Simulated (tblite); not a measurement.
# C5H12OSeSi: the cost of one run

The runs use tblite 0.8.0 and PySCF 2.14.0, with density-fitted response routines of our own; the level of theory stands in each step. All values are computed, except where a source is named. Atoms are numbered from 0 throughout.

**1. Starting geometry**

20 atoms, charge 0, multiplicity 1; geometry from: force field or distance geometry start.

Bonds of the start (Å): C0–C1 1.30, C1–C2 1.49, C2–Si3 1.87, Si3–O4 1.72, Si3–Se5 2.30, Si3–C6 1.85, C6–C7 1.53, C0–H8 1.10, C0–H9 1.08, C1–H10 1.10, C2–H11 1.12, C2–H12 1.10, O4–H13 1.00, Se5–H14 1.55, C6–H15 1.14, C6–H16 1.11, C7–H17 1.10, C7–H18 1.12, C7–H19 1.11.

**2. Geometry optimisation with GFN2-xTB**

Job settings and geometry (Å):

```
{"job": {"kind": "relax", "xc": "GFN2-xTB", "basis": "xTB"}, "charge": 0, "multiplicity": 1}
C     -3.153200     0.402800    -0.111200
C     -2.246800    -0.497600     0.105200
C     -1.027600    -0.726800    -0.717300
Si     0.426600    -0.434800     0.421200
O      1.237000    -1.903400     0.795100
Se    -0.397900     0.399000     2.402000
C      1.533200     0.873600    -0.278400
C      2.917400     0.337400    -0.635400
H     -3.997000     0.455000     0.591900
H     -3.172000     1.108800    -0.923000
H     -2.364400    -1.152800     0.979600
H     -1.019900    -0.019600    -1.584800
H     -1.036500    -1.757600    -1.087100
H      0.577700    -2.655000     0.752900
H     -0.875300     1.831500     2.074800
H      1.731600     1.628900     0.548500
H      1.075400     1.422600    -1.124100
H      3.475000     0.014600     0.257700
H      2.846100    -0.499900    -1.368400
H      3.465500     1.183900    -1.102300
```

Run with:

```bash
OMP_NUM_THREADS=1 python probes_run.py task.json out
```

The driver reads the jobs from task.json and runs them one after another.

Q: Estimate the wall time of this first job on 1 thread of Arm Neoverse N1, shared host.

About 3 s.
